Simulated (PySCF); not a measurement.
# One shape, several levels: triplet CsF

Aim: a comparison of 5 runs (U-r2SCAN/def2-TZVPP, UBHLYP/def2-TZVPP, UPBE0/def2-TZVPP, UTPSS/def2-TZVPP, UCCSD(T)/def2-TZVPP) of triplet CsF. 

The results are computed with PySCF 2.14.0.

4 further runs of the same task are left out: 4 set aside as unsound or not needed. Runs told in other sessions of the task aren't counted.

### 1 The structure to begin with

The species is CsF (2 atoms), meant as a triplet with charge 0. SMILES of the parent species: `[F][Cs]`. The bond length is the one measured for the parent species. That shape belongs to the parent species and isn't relaxed for this state.

Bond lengths: F1–Cs2 2.345 Å.

### 2 The energy at U-r2SCAN/def2-TZVPP (core potential) (run 1)

File geometry.xyz:

```xyz
2
CsF
F      0.000000     0.000000     0.000000
Cs     0.000000     0.000000     2.345351
```

File input.py:

```python
from pyscf import gto, dft

mol = gto.M(
    atom='geometry.xyz',
    basis='def2-tzvpp',
    max_memory=1860,
    spin=2,
    verbose=3,
    charge=0,
    ecp={'Cs': 'def2-svp'},
)

myscf = dft.UKS(mol)
myscf.xc = 'r2scan'
myscf.grids.level = 5
myscf.conv_tol = 1e-10
myscf.kernel()
if not myscf.converged:
    myscf = myscf.newton().run(myscf.mo_coeff, myscf.mo_occ)

etot = myscf.e_tot
print('E = %.10f Eh' % etot)
```

Launch:

```sh
$ OMP_NUM_THREADS=1 python input.py
```

Log:

```text
WARN: HOMO -0.187808488191722 >= LUMO -0.598453409716644

WARN: HOMO -0.0673328404293166 >= LUMO -0.308341451299242

WARN: HOMO -0.0841662130035274 >= LUMO -0.331373420513572

WARN: HOMO -0.083648672031108 >= LUMO -0.344269391295754

WARN: HOMO -0.0840897317488265 >= LUMO -0.337345879040292

WARN: HOMO -0.083899672706093 >= LUMO -0.337130057005545

WARN: HOMO -0.0839565812716507 >= LUMO -0.336735417361062

WARN: HOMO -0.0839627989520338 >= LUMO -0.336786184240779

WARN: HOMO -0.083962352629211 >= LUMO -0.336796925375616

WARN: HOMO -0.0839624994419953 >= LUMO -0.336794384240818

WARN: HOMO -0.0839625027181189 >= LUMO -0.336794871405203

converged SCF energy = -119.863378270757  <S^2> = 2.003242  2S+1 = 3.0021606
E = -119.8633782708 Eh
```

It took 15 s on 1 thread of Arm Neoverse V1, shared host; peak memory 0.35 GiB.

### 3 The energy at UBHLYP/def2-TZVPP (core potential) (run 2)

File job.py:

```python
from pyscf import gto, dft

system = gto.M(
    atom='''
F      0.000000     0.000000     0.000000
Cs     0.000000     0.000000     2.345351
''',
    basis='def2-tzvpp',
    verbose=4,
    max_memory=1860,
    spin=2,
    ecp={'Cs': 'def2-svp'},
)

calc0 = dft.UKS(system)
calc0.xc = 'bhandhlyp'
calc0.conv_tol = 1e-10
calc0.grids.level = 5
calc0.kernel()
if not calc0.converged:
    calc0 = calc0.newton().run(calc0.mo_coeff, calc0.mo_occ)

energy = calc0.e_tot
print('E = %.10f Eh' % energy)
```

Launch:

```sh
$ OMP_NUM_THREADS=1 python job.py
```

Log:

```text
PySCF version 2.14.0

[... 57 lines left out ...]
[... the frontier-level lines of each cycle are left out ...]
[... 17 lines left out ...]
[... 17 lines left out ...]
[... 17 lines left out ...]
[... 1 line left out ...]
cycle= 11 E= -119.80523331698  delta_E= -8.9e-10  |g|= 2.39e-06  |ddm|= 0.000161


cycle= 12 E= -119.805233317038  delta_E= -5.79e-11  |g|= 6e-07  |ddm|= 3.84e-05


Extra cycle  E= -119.80523331704  delta_E= -2.22e-12  |g|= 2.86e-07  |ddm|= 4.67e-06
converged SCF energy = -119.80523331704  <S^2> = 2.0039387  2S+1 = 3.0026246
E = -119.8052333170 Eh
```

It took 8.1 s on 1 thread of Arm Neoverse V1, shared host; peak memory 0.32 GiB.

Runs 3 to 4 aren't shown in full; the table further down has their settings and results.

### 4 The energy at UCCSD(T)/def2-TZVPP (core potential) (run 5)

File calc.py:

```python
from pyscf import gto, cc

mol = gto.M(
    atom='''
F      0.000000     0.000000     0.000000
Cs     0.000000     0.000000     4.432071
''',
    spin=2,
    unit='bohr',
    basis='def2-tzvpp',
    verbose=4,
    ecp={'Cs': 'def2-svp'},
    max_memory=1860,
)

mf = mol.UHF()
mf.conv_tol = 1e-10
mf.kernel()
if not mf.converged:
    mf = mf.newton().run(mf.mo_coeff, mf.mo_occ)

mycc = cc.CCSD(mf, frozen=1)
mycc.kernel()
e_t = mycc.ccsd_t()
energy = mycc.e_tot + e_t
print('E(%s) = %.9f' % ('CCSD(T)', energy))
```

Launch:

```sh
$ OMP_NUM_THREADS=1 python calc.py
```

Log:

```text
PySCF version 2.14.0

[... 37 lines left out ...]
WARN: HOMO -0.149864510427903 >= LUMO -0.711455105115427
[... 58 lines left out ...]
converged SCF energy = -119.231558781715  <S^2> = 2.0062265  2S+1 = 3.0041481
[... 12 lines left out ...]
Init t2, MP2 energy = -0.347146457302332
[... 18 lines left out ...]
UCCSD converged
[... 2 lines left out ...]
E(CCSD(T)) = -119.613285325
```

Run time: 44 s. Hardware: 1 thread of Arm Neoverse V1, shared host; peak memory 0.91 GiB.

### 5 The series

```csv
run,level,integration grid,frozen core orbitals,energy (Eh),dipole moment (D) of the reference,HOMO energy (eV),⟨S²⟩,wall time
1,U-r2SCAN/def2-TZVPP (core potential),5,–,-119.863378,0.78,-2.28,2.003,15 s
2,UBHLYP/def2-TZVPP (core potential),5,–,-119.805233,0.95,-2.87,2.004,8.1 s
3,UPBE0/def2-TZVPP (core potential),5,–,-119.799982,0.83,-2.63,2.003,7.5 s
4,UTPSS/def2-TZVPP (core potential),5,–,-119.906183,0.67,-2.17,2.002,18 s
5,UCCSD(T)/def2-TZVPP (core potential),–,1,-119.613285,2.01,-3.37,2.006,44 s
```

### 6 Summary of results

```
                                                         quantity          value
                                              run 5: total energy  -119.61329 Eh
                      run 5: dipole moment (Hartree–Fock density)         2.01 D
run 5: HOMO energy (Hartree–Fock orbitals) (highest over α and β)       -3.37 eV
 run 5: LUMO energy (Hartree–Fock orbitals) (lowest over α and β)       -0.76 eV
                run 5: correlation energy (1 core orbital frozen)     -381.7 mEh
                                            run 5: (T) correction      -8.98 mEh
                         run 5: ⟨S²⟩ of the reference determinant          2.006
                                             run 5: T1 diagnostic          0.022
```

**Reading.** Over runs 1, 2, 3, 4 the dipole moment (its size) runs from 0.67 D (UTPSS/def2-TZVPP) to 0.95 D (UBHLYP/def2-TZVPP). Totals of different functionals can't be ranked against each other. All runs together took 93 s, the longest 44 s.

Huber and Herzberg's tables give the ground state of this molecule as 1Σ+; the runs here treat another spin state.
